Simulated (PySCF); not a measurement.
# C₇H₉Cl: runs on many settings

Aim: see how C₇H₉Cl (`ClC1=C[C@@H]2CC[C@H]1C2`) answers to the choice of functional, basis, grid and SCF options.

Computed with PySCF 2.14.0, with density-fitted response routines of our own, on a single molecule in the gas phase. Atoms count from 0, in the outputs and in this text.

### Step 1. The molecule as given

17 atoms, charge 0, multiplicity 1; geometry from: GFN2-xTB.

Bonds of the start (Å): Cl0–C1 1.71, C1–C2 1.33, C2–C3 1.51, C3–C4 1.55, C4–C5 1.54, C5–C6 1.55, C6–C7 1.53, C6–C1 1.51, C7–C3 1.53, C2–H8 1.07, C3–H9 1.09, C4–H10 1.09, C4–H11 1.09, C5–H12 1.09, C5–H13 1.09, C6–H14 1.09, C7–H15 1.09, C7–H16 1.09.

### Step 2. Excited states and response: HSE06/IGLO-II

What the job is given:

```
{"job": {"kind": "uv", "xc": "HSE06", "basis": "IGLO-II", "nstates": 3, "ntriplets": 5, "tda": false, "scf": {"damp": 0.1, "aux": "def2-qzvpp-jkfit"}}, "charge": 0, "multiplicity": 1}
Cl     2.453847    -2.023711     0.424144
C      1.288955    -0.876510    -0.078471
C      1.479157     0.373987    -0.484566
C      0.106667     0.961066    -0.705826
C     -0.505051     1.145511     0.703209
C     -0.708757    -0.304485     1.181101
C     -0.195788    -1.139376    -0.016061
C     -0.660715    -0.274544    -1.191717
H      2.401317     0.915114    -0.573864
H      0.072087     1.848952    -1.331558
H      0.161649     1.709236     1.353571
H     -1.451755     1.680822     0.636745
H     -0.150585    -0.526843     2.088906
H     -1.760807    -0.519979     1.363002
H     -0.490653    -2.184722    -0.002680
H     -1.739217    -0.131105    -1.222298
H     -0.307349    -0.641381    -2.153547
```

Method: TDDFT HSE06/IGLO-II, vertical, gas phase, core orbitals frozen in the response.

Run with:

```sh
OMP_NUM_THREADS=1 python probes_run.py task.json out
```

The driver reads the jobs from task.json and runs them one after another.

Log:

```text
damping 0.10 in the first 6 cycles
final grid: 138552 points
cycle   1  E = -731.8821776041  dE =  1.222e+00  |g| = 4.545e-01  |ddm| = 3.405e+00
cycle   2  E = -731.8681345158  dE =  1.404e-02  |g| = 4.964e-01  |ddm| = 7.527e-01
cycle   3  E = -731.8088791723  dE =  5.926e-02  |g| = 6.970e-01  |ddm| = 9.868e-01
cycle   4  E = -731.6474867868  dE =  1.614e-01  |g| = 1.045e+00  |ddm| = 1.509e+00
cycle   5  E = -731.3228325401  dE =  3.247e-01  |g| = 1.542e+00  |ddm| = 2.204e+00
cycle   6  E = -727.8269213556  dE =  3.496e+00  |g| = 3.664e+00  |ddm| = 5.699e+00
cycle   7  E = -690.1795788004  dE =  3.765e+01  |g| = 9.790e+00  |ddm| = 1.644e+01
cycle   8  E = -731.0810887012  dE = -4.090e+01  |g| = 1.843e+00  |ddm| = 1.535e+01
cycle   9  E = -731.5257578573  dE = -4.447e-01  |g| = 1.253e+00  |ddm| = 2.420e+00
cycle  10  E = -731.9053973054  dE = -3.796e-01  |g| = 2.928e-01  |ddm| = 1.621e+00
cycle  11  E = -731.9170932704  dE = -1.170e-02  |g| = 2.260e-01  |ddm| = 4.950e-01
cycle  12  E = -731.9295500835  dE = -1.246e-02  |g| = 3.302e-02  |ddm| = 2.456e-01
cycle  13  E = -731.9298287141  dE = -2.786e-04  |g| = 1.108e-02  |ddm| = 5.053e-02
cycle  14  E = -731.9298537573  dE = -2.504e-05  |g| = 1.884e-03  |ddm| = 1.107e-02
cycle  15  E = -731.9298543131  dE = -5.558e-07  |g| = 1.133e-03  |ddm| = 2.820e-03
cycle  16  E = -731.9298546176  dE = -3.046e-07  |g| = 2.157e-04  |ddm| = 1.081e-03
cycle  17  E = -731.9298546272  dE = -9.586e-09  |g| = 7.966e-05  |ddm| = 2.731e-04
cycle  18  E = -731.9298546286  dE = -1.412e-09  |g| = 2.618e-05  |ddm| = 8.894e-05
cycle  19  E = -731.9298546288  dE = -1.476e-10  |g| = 4.072e-06  |ddm| = 2.214e-05
converged SCF energy = -731.9298546288

Static polarisability (au): isotropic 81.448, principal 69.222 78.319 96.803

Singlet excitations
state   eV       nm        f      main configurations
  1   6.3169    196.3   0.14861   H->L 0.91
  2   6.5115    190.4   0.00632   H->L+1 0.83, H->L+2 0.13
  3   7.0609    175.6   0.00986   H-1->L 0.93

Triplet excitations (Tamm-Dancoff, eV): 3.9459 6.0849 6.8064 6.8886 7.4135
```

Wall time 90 s (1 thread of Arm Neoverse V2, shared host); peak memory 1 GiB.

The orbitals next to the gap, with their largest atomic shares:

```csv
orbital,eV,atoms
HOMO−3,-8.93,"C6 23 %, Cl0 22 %, C5 19 %"
HOMO−2,-8.57,"Cl0 14 %, C3 14 %, C4 12 %"
HOMO−1,-7.97,"Cl0 62 %, C6 11 %, C1 8 %"
HOMO,-6.27,"C2 36 %, C1 24 %, Cl0 23 %"
LUMO,-0.12,"C2 36 %, C1 35 %, Cl0 8 %"
LUMO+1,0.83,"H9 11 %, Cl0 11 %, H15 10 %"
LUMO+2,1.47,"Cl0 29 %, C1 18 %, H12 9 %"
```

With each of the 3 states as a Gaussian band of 0.4 eV half-width at 1/e, the curve within the window shown has maxima at 196 nm (ε 6,200) L/(mol cm). Beyond the last state computed it falls off for lack of states. The curve at chosen wavelengths:

| nm | ε (L/mol/cm) |
| --- | --- |
| 168 | 237 |
| 170 | 326 |
| 172 | 425 |
| 174 | 542 |
| 176 | 702 |
| 178 | 944 |
| 180 | 1314 |
| 181 | 1558 |
| 183 | 2174 |
| 185 | 2945 |
| 187 | 3811 |
| 189 | 4678 |
| 191 | 5433 |
| 193 | 5971 |
| 195 | 6221 |
| 197 | 6157 |
| 199 | 5805 |
| 201 | 5226 |
| 203 | 4505 |
| 204 | 4118 |
| 206 | 3340 |
| 208 | 2609 |
| 210 | 1968 |
| 212 | 1435 |
| 214 | 1015 |
| 216 | 697 |

Ground-state properties from the same run:

```csv
property,computed
dipole moment (D),1.68
polarisability (Å³),12.07
HOMO–LUMO gap (eV),6.15
−ε(HOMO) (eV),6.27
```

### Step 3. Excited states and response: BLYP/def2-SVPD

Same as in step 2 but for these lines:

```diff
@@ -1,2 +1,2 @@
-{"job": {"kind": "uv", "xc": "HSE06", "basis": "IGLO-II", "nstates": 3, "ntriplets": 5, "tda": false, "scf": {"damp": 0.1, "aux": "def2-qzvpp-jkfit"}}, "charge": 0, "multiplicity": 1}
+{"job": {"kind": "uv", "xc": "BLYP", "basis": "def2-SVPD", "nstates": 25, "ntriplets": 5, "tda": false, "scf": {"level_shift": 0.2, "conv": 1e-06}}, "charge": 0, "multiplicity": 1}
 Cl     2.453847    -2.023711     0.424144
```

Level: TDDFT BLYP/def2-SVPD, vertical, gas phase, core orbitals frozen in the response.

Log:

```text
final grid: 138552 points
cycle   1  E = -731.8015887966  dE =  8.756e-01  |g| = 3.899e-01  |ddm| = 9.829e+00
cycle   2  E = -731.8045918026  dE = -3.003e-03  |g| = 4.264e-01  |ddm| = 1.860e+00
cycle   3  E = -731.8448135631  dE = -4.022e-02  |g| = 8.578e-02  |ddm| = 8.958e-01
cycle   4  E = -731.8467206290  dE = -1.907e-03  |g| = 2.761e-02  |ddm| = 2.746e-01
cycle   5  E = -731.8469164847  dE = -1.959e-04  |g| = 7.757e-03  |ddm| = 9.284e-02
cycle   6  E = -731.8469304320  dE = -1.395e-05  |g| = 3.516e-03  |ddm| = 2.896e-02
cycle   7  E = -731.8469329379  dE = -2.506e-06  |g| = 1.657e-03  |ddm| = 1.162e-02
cycle   8  E = -731.8469335560  dE = -6.181e-07  |g| = 5.281e-04  |ddm| = 4.953e-03
level shift removed, Fock matrix diagonalised once more
converged SCF energy = -731.8469335560

Static polarisability (au): isotropic 91.382, principal 78.696 86.991 108.460

Singlet excitations
state   eV       nm        f      main configurations
  1   5.4779    226.3   0.00873   H->L+1 0.97
  2   5.7211    216.7   0.09740   H->L 0.71, H->L+2 0.16
  3   5.8256    212.8   0.02498   H->L+2 0.82, H->L 0.12
  4   6.3116    196.4   0.00289   H-1->L 0.91
  5   6.3822    194.3   0.00762   H->L+3 0.80
  6   6.4421    192.5   0.00284   H->L+4 0.88
  7   6.5695    188.7   0.01267   H->L+5 0.78
  8   6.9117    179.4   0.01131   H-2->L 0.77, H->L+6 0.20
  9   6.9377    178.7   0.01770   H->L+6 0.78, H-2->L 0.20
 10   6.9925    177.3   0.00282   H-1->L+1 0.94
 11   7.0457    176.0   0.00079   H->L+7 0.98
 12   7.1015    174.6   0.00472   H->L+8 0.96
 13   7.2984    169.9   0.01273   H-3->L 0.71, H-1->L+2 0.18
 14   7.3676    168.3   0.01668   H-1->L+2 0.59, H->L+9 0.20
 15   7.3855    167.9   0.02101   H->L+9 0.77, H-1->L+2 0.13
 16   7.4727    165.9   0.03690   H-4->L 0.78, H-3->L 0.10
 17   7.5113    165.1   0.03379   H->L+10 0.72, H-2->L+1 0.18
 18   7.5742    163.7   0.00924   H-2->L+1 0.76, H->L+10 0.11
 19   7.6742    161.6   0.00149   H-5->L 0.86
 20   7.6937    161.2   0.00195   H->L+11 0.93
 21   7.8403    158.1   0.04308   H-2->L+2 0.68, H-1->L+3 0.14, H-3->L+1 0.08
 22   7.8618    157.7   0.01214   H-1->L+3 0.82
 23   7.8693    157.6   0.00187   H-6->L 0.81
 24   7.8876    157.2   0.00830   H-3->L+1 0.77, H-6->L 0.12
 25   7.9598    155.8   0.00039   H-1->L+5 0.53, H-1->L+4 0.42

Triplet excitations (Tamm-Dancoff, eV): 4.0044 5.3505 5.6005 6.1405 6.3147
```

It took 75 s on 1 thread of Arm Neoverse V2, shared host; peak memory 0.98 GiB.

This run: HOMO -5.52 eV, LUMO -0.76 eV; lowest singlet 5.48 eV.

### Step 4. Nuclear shieldings: X3LYP/pcSseg-1

Same as in step 3 but for these lines:

```diff
@@ -1,2 +1,2 @@
-{"job": {"kind": "uv", "xc": "BLYP", "basis": "def2-SVPD", "nstates": 25, "ntriplets": 5, "tda": false, "scf": {"level_shift": 0.2, "conv": 1e-06}}, "charge": 0, "multiplicity": 1}
+{"job": {"kind": "nmr", "xc": "X3LYP", "basis": "pcSseg-1", "pop": true, "scf": {"aux": "def2-qzvpp-jkfit"}}, "charge": 0, "multiplicity": 1}
 Cl     2.453847    -2.023711     0.424144
```

Level: GIAO X3LYP/pcSseg-1 NMR shielding, non-relativistic, gas phase.

Log:

```text
final grid: 138552 points
cycle   1  E = -732.0545855478  dE =  1.278e+00  |g| = 4.309e-01  |ddm| = 3.835e+00
cycle   2  E = -732.0199085896  dE =  3.468e-02  |g| = 5.806e-01  |ddm| = 9.160e-01
cycle   3  E = -732.1016564137  dE = -8.175e-02  |g| = 9.639e-02  |ddm| = 6.082e-01
cycle   4  E = -732.1035533097  dE = -1.897e-03  |g| = 4.603e-02  |ddm| = 1.426e-01
cycle   5  E = -732.1040359680  dE = -4.827e-04  |g| = 1.329e-02  |ddm| = 5.309e-02
cycle   6  E = -732.1040739730  dE = -3.801e-05  |g| = 3.544e-03  |ddm| = 1.691e-02
cycle   7  E = -732.1040764695  dE = -2.496e-06  |g| = 8.839e-04  |ddm| = 3.765e-03
cycle   8  E = -732.1040766559  dE = -1.864e-07  |g| = 1.620e-04  |ddm| = 1.039e-03
cycle   9  E = -732.1040766622  dE = -6.324e-09  |g| = 4.809e-05  |ddm| = 2.471e-04
cycle  10  E = -732.1040766627  dE = -4.995e-10  |g| = 1.651e-05  |ddm| = 6.336e-05
converged SCF energy = -732.1040766627

GIAO shielding tensors (ppm)
atom      isotropic    diamagn.    paramagn.     s11        s22        s33       span
  0 Cl     748.238    1146.280    -398.042    549.333    720.102    975.278    425.944
  1 C       26.872     254.914    -228.042    -79.057     50.370    109.302    188.359
  2 C       43.491     250.346    -206.855    -57.756     43.856    144.372    202.127
  3 C      134.801     246.169    -111.369    129.054    133.370    141.978     12.925
  4 C      152.278     245.673     -93.395    137.985    149.933    168.917     30.932
  5 C      154.195     245.669     -91.475    141.674    150.254    170.656     28.981
  6 C      127.562     244.715    -117.153    114.089    131.688    136.910     22.821
  7 C      128.941     245.972    -117.031    105.562    129.803    151.457     45.895
  8 H       25.844      31.797      -5.953     24.093     25.413     28.026      3.933
  9 H       29.067      30.806      -1.739     25.124     26.295     35.782     10.659
 10 H       30.576      29.514       1.061     26.317     27.415     37.995     11.678
 11 H       29.978      29.696       0.282     25.188     27.267     37.479     12.291
 12 H       30.493      29.448       1.044     25.738     28.328     37.411     11.673
 13 H       30.081      29.727       0.354     25.319     27.448     37.477     12.158
 14 H       29.263      31.039      -1.775     25.614     27.708     34.469      8.855
 15 H       30.760      30.783      -0.024     26.271     27.236     38.772     12.501
 16 H       30.208      30.252      -0.044     26.679     27.450     36.494      9.815
```

It took 30 s on 1 thread of Arm Neoverse V2, shared host; peak memory 1 GiB.

The references, computed at this level on geometries of the same kind, shield at (ppm): 1H TMS 31.81, 13C TMS 182.2. Their shielding less the atom's gives the shift. The references are single molecules in the gas phase.

```csv
atoms,environment,σ (ppm),δ (ppm)
C1,fully substituted alkene carbon bonded to Cl,26.9,155.3
C2,alkene CH,43.5,138.7
C6,allylic sp3 CH,127.6,54.6
C7,sp3 CH2 in a ring,128.9,53.2
C3,allylic sp3 CH,134.8,47.4
C4,sp3 CH2 in a ring,152.3,29.9
C5,sp3 CH2 in a ring,154.2,28.0
H8,hydrogen on an alkene CH,25.84,5.97
H9,hydrogen on an allylic sp3 CH,29.07,2.74
H14,hydrogen on an allylic sp3 CH,29.26,2.55
H11,hydrogen on an sp3 CH2 in a ring,29.98,1.83
H13,hydrogen on an sp3 CH2 in a ring,30.08,1.73
H16,hydrogen on an sp3 CH2 in a ring,30.21,1.60
H12,hydrogen on an sp3 CH2 in a ring,30.49,1.32
H10,hydrogen on an sp3 CH2 in a ring,30.58,1.23
H15,hydrogen on an sp3 CH2 in a ring,30.76,1.05
Cl0,chlorine bonded to C,748,–
```

Charges from the same density, by scheme (e):

```csv
atoms,Mulliken,IAO,Hirshfeld,ESP fit
Cl0,-0.09,-0.02,-0.04,-0.08
C1,-0.11,-0.04,0.01,-0.10
C2,0.05,-0.18,-0.06,-0.17
C3,-0.24,-0.10,-0.02,0.11
C4,-0.08,-0.25,-0.06,-0.08
C5,-0.07,-0.25,-0.06,-0.16
C6,-0.19,-0.11,-0.03,0.18
C7,0.01,-0.24,-0.06,-0.28
```

Mayer bond orders: Cl0–C1 1.06, C1–C2 1.76, C2–C3 0.99, C3–C4 1.00, C4–C5 1.04, C5–C6 1.00, C6–C7 0.97, C6–C1 0.95, C7–C3 0.98.

Ring of atoms C1, C2, C3, C6, C7: NICS(0) -7.2, NICS(1) -7.2, NICS(1)zz -7.9 ppm (means of both faces; NICS(1) differs between them: -5.6 and -8.8). The ring holds saturated atoms, so no π current runs round it: these values come from its σ bonds, any local π bonds and neighbouring rings, and say nothing of aromaticity.

The two faces differ (NICS(1)zz -5.4 and -10.4 ppm, in the same order).

Ring of atoms C3, C4, C5, C6, C7: NICS(0) -8.1, NICS(1) -6.6, NICS(1)zz -11.5 ppm (means of both faces; NICS(1) differs between them: -4.3 and -8.9). The ring holds saturated atoms, so no π current runs round it: these values come from its σ bonds, any local π bonds and neighbouring rings, and say nothing of aromaticity.

The two faces differ (NICS(1)zz -5.8 and -17.2 ppm, in the same order).

(Part 1 of 2 ends here.)
